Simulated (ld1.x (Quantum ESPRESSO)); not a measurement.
# Pseudopotential generation for Cm: TM, PBE

Do these settings give a usable potential? It is generated, then checked for transferability, scattering, ghosts and hardness.

The numbers are computed with ld1.x (Quantum ESPRESSO) 7.5 (PBE, scalar-relativistic, spin-unpolarised reference atom).

## Step 1: Settings

The settings as typed:

- element: curium (Cm, Z = 96)
- type: norm-conserving Troullier–Martins (Kleinman–Bylander form)
- frozen core: [Rn]
- valence charge: 10
- reference configuration: 5f7 6d1 7s1 7p0 (charge +1)
- partial waves: 7p (bound, empty): rc 4.20 bohr; 6d (bound): rc 3.25 bohr; 5f (bound): rc 1.45 bohr; 7s (bound): rc 2.30 bohr
- local potential: the s channel
- core correction: a·sin(br)/r model core inside 0.95 bohr

The outer shells as boxes (Hund's rule for the drawing; the calculation is spin-unpolarised):

```
[Rn] core
5f [↑ ][↑ ][↑ ][↑ ][↑ ][↑ ][↑ ]
6d [↑ ][  ][  ][  ][  ]
7s [↑ ]
7p [  ][  ][  ]
```

## Step 2: The generation run

Cm.in

```
 &input
   title='Cm', zed=96., rel=1, dft='PBE', iswitch=3,
   config='[Rn] 5f7 6d1 7s1 7p0',
   nld=4, rlderiv=4.55, eminld=-3.0, emaxld=5.0, deld=0.02
 /
 &inputp
   pseudotype=2, tm=.true., lloc=0,
   nlcc=.true., rcore=0.95,
   file_pseudopw='Cm.UPF', file_wfcaegen='ae.wfc', file_wfcncgen='nc.wfc', file_beta='beta', file_chi='chi'
 /
4
7P  2  1   0.00   0.00  4.20  4.20  0.0
6D  3  2   1.00   0.00  3.25  3.25  0.0
5F  4  3   7.00   0.00  1.45  1.45  0.0
7S  1  0   1.00   0.00  2.30  2.30  0.0
 &test
   configts(1)='5f7 6d1 7s1 7p0'
 /
```

The run is started by

```sh
$ ld1.x < Cm.in > Cm.out
```

What the program wrote to Cm.out (without the banner and most projector matrices):

```text
     Program LD1 v.7.5
     --------------------------- All-electron run ----------------------------

     Cm
     scalar relativistic calculation

     atomic number is 96.00
     dft =PBE   lsd =0 sic =0 latt =0  beta=0.20 tr2=1.0E-14
     Exchange-correlation= PBE
                           (   1   4   3   4   0   0   0)
     mesh =1295 r(mesh) = 100.54967 a.u. xmin = -7.00 dx = 0.01250
     1 Ry =  13.60569312 eV, c = 137.03599908

     n l     nl                  e(Ry)          e(Ha)          e(eV)
     1 0     1S 1( 2.00)     -9480.7593     -4740.3797   -128992.3020
     2 0     2S 1( 2.00)     -1802.6639      -901.3319    -24526.4912
     2 1     2P 1( 6.00)     -1472.2458      -736.1229    -20030.9243
     3 0     3S 1( 2.00)      -461.9097      -230.9549     -6284.6020
     3 1     3P 1( 6.00)      -371.2066      -185.6033     -5050.5225
     4 0     4S 1( 2.00)      -121.1818       -60.5909     -1648.7630
     4 1     4P 1( 6.00)       -91.6353       -45.8177     -1246.7622
     3 2     3D 1(10.00)      -298.1370      -149.0685     -4056.3612
     5 0     5S 1( 2.00)       -27.9839       -13.9919      -380.7398
     5 1     5P 1( 6.00)       -18.6620        -9.3310      -253.9096
     4 2     4D 1(10.00)       -63.8446       -31.9223      -868.6503
     6 0     6S 1( 2.00)        -4.5927        -2.2964       -62.4870
     5 2     5D 1(10.00)        -9.3682        -4.6841      -127.4613
     4 3     4F 1(14.00)       -35.0391       -17.5195      -476.7307
     6 1     6P 1( 6.00)        -2.3797        -1.1898       -32.3772
     5 3     5F 1( 7.00)        -0.9712        -0.4856       -13.2136
     6 2     6D 1( 1.00)        -0.5755        -0.2877        -7.8300
     7 0     7S 1( 1.00)        -0.7266        -0.3633        -9.8866
     7 1     7P 1( 0.00)        -0.4027        -0.2013        -5.4788

     final scf error:  2.8E-15 reached in  27 iterations

     Etot =  -62450.792676 Ry,  -31225.396338 Ha, -849686.320443 eV

     Ekin =   75031.212097 Ry,   37515.606048 Ha, 1020851.646435 eV
     Encl = -159481.365741 Ry,  -79740.682871 Ha,-2169854.521109 eV
     Eh   =   23019.055273 Ry,   11509.527637 Ha,  313190.202029 eV
     Exc  =   -1019.694305 Ry,    -509.847153 Ha,  -13873.647798 eV

     normalization and overlap integrals

     s(1S/1S) =  1.000000  <r> =   0.0128  <r2> =    0.0002  r(max) =   0.0075
     s(2S/2S) =  1.000000  <r> =   0.0536  <r2> =    0.0034  r(max) =   0.0450
     s(2P/2P) =  1.000000  <r> =   0.0506  <r2> =    0.0031  r(max) =   0.0392
     s(3S/3S) =  1.000000  <r> =   0.1385  <r2> =    0.0220  r(max) =   0.1285
     s(3P/3P) =  1.000000  <r> =   0.1439  <r2> =    0.0240  r(max) =   0.1318
     s(4S/4S) =  1.000000  <r> =   0.2986  <r2> =    0.1006  r(max) =   0.2860
     s(4P/4P) =  1.000000  <r> =   0.3237  <r2> =    0.1189  r(max) =   0.3082
     s(3D/3D) =  1.000000  <r> =   0.1312  <r2> =    0.0201  r(max) =   0.1079
     s(5S/5S) =  1.000000  <r> =   0.6128  <r2> =    0.4196  r(max) =   0.5831
     s(5P/5P) =  1.000000  <r> =   0.6923  <r2> =    0.5377  r(max) =   0.6526
     s(4D/4D) =  1.000000  <r> =   0.3351  <r2> =    0.1291  r(max) =   0.3082
     s(6S/6S) =  1.000000  <r> =   1.3434  <r2> =    2.0162  r(max) =   1.2345
     s(5D/5D) =  1.000000  <r> =   0.8043  <r2> =    0.7343  r(max) =   0.7303
     s(4F/4F) =  1.000000  <r> =   0.3275  <r2> =    0.1250  r(max) =   0.2653
     s(6P/6P) =  1.000000  <r> =   1.6781  <r2> =    3.1714  r(max) =   1.4891
     s(5F/5F) =  1.000000  <r> =   1.2247  <r2> =    1.8463  r(max) =   0.9145
     s(6D/6D) =  1.000000  <r> =   2.8262  <r2> =    9.3841  r(max) =   2.1938
     s(7S/7S) =  1.000000  <r> =   3.5408  <r2> =   14.0599  r(max) =   3.1132
     s(7P/7P) =  1.000000  <r> =   4.8611  <r2> =   26.5112  r(max) =   4.2552

     ------------------------ End of All-electron run ------------------------

     --------------------- Generating NC pseudopotential ---------------------

      Generating local pot.: lloc=0, matching radius rcloc =   2.3000

      Computing core charge for nlcc:

       r > 0.96 : true rho core
       r < 0.96 : rho core = a sin(br)/r    a=  32.76  b=   2.62

      Integrated core pseudo-charge :  23.19

      Wfc   7P  rcut= 4.202  Using Troullier-Martins method

      Wfc   6D  rcut= 3.273  Using Troullier-Martins method

      Wfc   5F  rcut= 1.434  Using Troullier-Martins method

     ------------------- End of pseudopotential generation -------------------

     [... the all-electron block is printed once more ...]


     Computing logarithmic derivative in   4.55817
     Computing logarithmic derivative in   4.55817
     Computing the partial wave expansion
       no projector for channel:   0
     R is outside the sphere for l=    1 j= 0.00
     R is outside the sphere for l=    2 j= 0.00
     R is outside the sphere for l=    3 j= 0.00

     ---------------------- Testing the pseudopotential ----------------------

     Cm
     scalar relativistic calculation

     atomic number is 96.00   valence charge is 10.00
     dft =PBE   lsd =0 sic =0 latt =0  beta=0.20 tr2=1.0E-14
     mesh =1295 r(mesh) = 100.54967 xmin = -7.00 dx = 0.01250

     n l     nl             e AE (Ry)        e PS (Ry)    De AE-PS (Ry)
     4 3     5F   1( 7.00)       -0.97118       -0.97117       -0.00001
     3 2     6D   1( 1.00)       -0.57550       -0.57550        0.00000
     1 0     7S   1( 1.00)       -0.72665       -0.72665       -0.00000
     2 1     7P   1( 0.00)       -0.40269       -0.40269        0.00000

     eps = 8.3E-15  iter = 12

     Etot =  -62450.792676 Ry,  -31225.396338 Ha, -849686.320443 eV
     Etotps =   -98.462111 Ry,     -49.231056 Ha,   -1339.645270 eV

     Ekin =     106.522452 Ry,      53.261226 Ha,    1449.311787 eV
     Encl =     -78.132266 Ry,     -39.066133 Ha,   -1063.043636 eV
     Ehrt =      47.497560 Ry,      23.748780 Ha,     646.237227 eV
     Ecxc =     -60.244488 Ry,     -30.122244 Ha,    -819.668012 eV
     (Ecc =     -43.702413 Ry,     -21.851206 Ha,    -594.601616 eV)
     Epseu=    -114.105369 Ry,     -57.052685 Ha,   -1552.482637 eV

     ---------------------- End of pseudopotential test ----------------------
```

Wall time 2.5 s (1 thread of Neoverse-V1, shared host). This counts the later configuration tests of the new file too.

Partial waves on a coarse radial grid (AE all-electron, PS pseudo):

| r (bohr) | 6d AE | 6d PS |
| --- | --- | --- |
| 0.210 | 0.1525 | 0.0031 |
| 0.420 | -0.0668 | 0.0236 |
| 0.630 | -0.2836 | 0.0734 |
| 0.840 | -0.1567 | 0.1551 |
| 1.050 | 0.0849 | 0.2607 |
| 1.260 | 0.3048 | 0.3750 |
| 1.470 | 0.4652 | 0.4805 |
| 1.680 | 0.5670 | 0.5633 |
| 1.890 | 0.6224 | 0.6168 |
| 2.100 | 0.6441 | 0.6412 |
| 2.310 | 0.6427 | 0.6420 |
| 2.520 | 0.6259 | 0.6260 |
| 2.730 | 0.5994 | 0.5995 |
| 2.940 | 0.5670 | 0.5671 |
| 3.150 | 0.5314 | 0.5314 |
| 3.360 | 0.4942 | 0.4942 |
| 3.570 | 0.4568 | 0.4568 |
| 3.780 | 0.4198 | 0.4198 |
| 3.990 | 0.3841 | 0.3841 |
| 4.200 | 0.3498 | 0.3498 |
| 4.410 | 0.3175 | 0.3175 |
| 4.620 | 0.2873 | 0.2873 |
| 4.830 | 0.2591 | 0.2591 |
| 5.040 | 0.2332 | 0.2332 |
| 5.250 | 0.2094 | 0.2094 |
| 5.460 | 0.1877 | 0.1877 |

[end of part 1 of 2]
